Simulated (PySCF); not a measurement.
# Cm(81+): dipole response in even-tempered 16s13p4d4f

Aim: the static polarisability and the C₆ coefficient of Cm(81+), method by method.

The numbers are computed with PySCF 2.14.0 (unrestricted determinants in a Gaussian basis, no spin-orbit coupling in the energies), except any that are marked as measured or tabulated.

## 1. Starting point

| Item | Value |
| --- | --- |
| Element | curium (Z = 96) |
| Basis | an uncontracted even-tempered set (16 s from 30 bohr⁻², ratio 2.5; 13 p from 39 bohr⁻², ratio 2.5; 4 d from 150 bohr⁻², ratio 2.7; 4 f from 220 bohr⁻², ratio 2.7) |
| Hamiltonian | scalar relativity by spin-free X2C-1e |
| State 1 | Cm(81+): [Ne] 3s2 3p3, high-spin 4S determinant |
| Methods | UHF, PBE0 |

Outer shells as boxes (Hund's rule):

Cm81+ [Ne] 3s2 3p3
```
[Ne] core
3s [↑↓]
3p [↑ ][↑ ][↑ ]
```

The runs were made by one driver on top of PySCF. The scripts below sum up each run's settings (the driver also hands on starting orbitals that pick excited configurations, and frozen orbitals as a list rather than a count), and the logs come from the driver's own runs. The driver starts from symmetry-adapted Hartree-Fock orbitals, holds the occupation by maximum overlap and uses a logarithmic radial grid for functionals, so a plain start would take other cycles.

The integrals over 103 functions and the set-up took 0.24 s of CPU time.

## 2. Cm(81+), method by method

#### UHF

Contents of input.py:

```python
from pyscf import gto, scf, dft, mp, cc
mol = gto.M(atom="Cm 0 0 0", charge=81, spin=3, symmetry="D2h",
            basis=gto.etbs([(0, 16, 30, 2.5), (1, 13, 39, 2.5), (2, 4, 150, 2.7), (3, 4, 220, 2.7)]),
            nucmod="G")
mf = scf.UHF(mol).sfx2c1e()
mf.irrep_nelec = {'Ag': (3, 3), 'B1u': (2, 1), 'B2u': (2, 1), 'B3u': (2, 1)}
mf.kernel()
```

Log:

```text
damping factor = 0
level_shift factor = 0
DIIS = <class 'pyscf.scf.diis.CDIIS'>
diis_start_cycle = 1
diis_space = 10
diis_damp = 0
SCF conv_tol = 1e-09
SCF conv_tol_grad = None
number electrons alpha = 9  beta = 6
cycle= 1 E= -22310.6601505741  delta_E= -1.82e-11  |g|= 7.37e-08  |ddm|= 3.77e-08
converged SCF energy = -22310.6601505741  <S^2> = 3.7500096  2S+1 = 4.0000048
```

It used 5.6 s of CPU time after the integrals (shared host).

The occupied shells:

| shell | electrons | mean orbital energy (eV) | spread (eV) | rms radius (bohr) |
| --- | --- | --- | --- | --- |
| 1s α | 1 | -136920.5 | 0 | 0.0143 |
| 1s β | 1 | -136886.6 | 0 | 0.0143 |
| 2s α | 1 | -32229.8 | 0 | 0.0573 |
| 2s β | 1 | -32208.8 | 0 | 0.0573 |
| 2p α | 3 | -27952.1 | 0 | 0.0544 |
| 2p β | 3 | -27910.7 | 0 | 0.0544 |
| 3s α | 1 | -12933.3 | 0 | 0.139 |
| 3s β | 1 | -12813.6 | 0 | 0.139 |
| 3p α | 3 | -11680.4 | 0 | 0.142 |

⟨S²⟩ = 3.750, ⟨L²⟩ = 0.00.

The driver then solved the coupled dipole response at imaginary frequencies: mean α = 0.0004268 bohr³, C₆ = 8.277e-06 au for a like pair.

The p, d and f levels are scalar averages; spin-orbit coupling splits them strongly at this Z. Spin-orbit coupling is strong in this species (close to jj coupling), so the high-spin LS determinant is a model state, not a physical level.

#### PBE0

input.py differs from the last one in:

```diff
@@ -4,3 +4,3 @@
             nucmod="G")
-mf = scf.UHF(mol).sfx2c1e()
+mf = dft.UKS(mol, xc="PBE0").sfx2c1e()
 mf.irrep_nelec = {'Ag': (3, 3), 'B1u': (2, 1), 'B2u': (2, 1), 'B3u': (2, 1)}
```

Log:

```text
damping factor = 0
level_shift factor = 0
DIIS = <class 'pyscf.scf.diis.CDIIS'>
diis_start_cycle = 1
diis_space = 10
diis_damp = 0
SCF conv_tol = 1e-09
SCF conv_tol_grad = None
number electrons alpha = 9  beta = 6
XC functionals = PBE0
    C. Adamo and V. Barone.,  J. Chem. Phys. 110, 6158 (1999)
    M. Ernzerhof and G. E. Scuseria.,  J. Chem. Phys. 110, 5029 (1999)
cycle= 1 E= -22314.3587275422  delta_E= -0.0157  |g|= 0.0317  |ddm|= 0.0078
cycle= 2 E= -22314.3587277142  delta_E= -1.72e-07  |g|= 0.000382  |ddm|= 9.03e-05
cycle= 3 E= -22314.3587277142  delta_E= -5.46e-11  |g|= 1.04e-05  |ddm|= 1.13e-06
converged SCF energy = -22314.3587277142  <S^2> = 3.7500038  2S+1 = 4.0000019
```

CPU time 6.5 s on a shared host, the integrals not counted.

The driver then solved the coupled dipole response at imaginary frequencies: mean α = 0.0004241 bohr³, C₆ = 8.214e-06 au for a like pair.

Radial density 4πr²ρ of Cm(81+) at UHF, without picture-change correction:

| r (bohr) | density | spin density |
| --- | --- | --- |
| 0.000242 | 9.94 | 0.000 |
| 0.000408 | 18.0 | 0.001 |
| 0.000686 | 32.0 | 0.002 |
| 0.00115 | 54.1 | 0.009 |
| 0.00194 | 85.9 | 0.035 |
| 0.00326 | 123 | 0.143 |
| 0.00549 | 149 | 0.590 |
| 0.00923 | 141 | 2.194 |
| 0.0155 | 115 | 6.461 |
| 0.0261 | 142 | 11.433 |
| 0.0439 | 160 | 5.020 |
| 0.0739 | 67.7 | 4.356 |
| 0.124 | 51.8 | 28.065 |
| 0.209 | 9.74 | 6.176 |
| 0.352 | 0.0804 | 0.051 |

## 3. Polarisabilities and C₆

Cm(81+), in atomic units:

| method | mean α | C₆ (like pair) | S(−4) |
| --- | --- | --- | --- |
| UHF | 0.0004268 | 8.277e-06 | 1.573e-07 |
| PBE0 | 0.0004241 | 8.214e-06 | 1.546e-07 |

α(iu) at PBE0:

| u (hartree) | α(iu) (bohr³) |
| --- | --- |
| 0 | 0.0004241 |
| 6.00 | 0.0004186 |
| 12.0 | 0.0004031 |
| 24.0 | 0.0003524 |
| 36.0 | 0.0002941 |
| 48.0 | 0.0002418 |
| 60.0 | 0.0001995 |
| 90.0 | 0.0001312 |
| 120 | 9.500e-05 |
| 180 | 6.083e-05 |
| 300 | 3.630e-05 |

## 4. Results

| quantity | value |
| --- | --- |
| α of Cm(81+) | 0.0004241 (PBE0) to 0.0004268 (UHF) bohr³ |

A single London oscillator with the computed α and C₆ of Cm(81+) at UHF would have ω = 4 C₆ / (3 α²) = 60.6 hartree. The basis is finite, and no extrapolation was made.
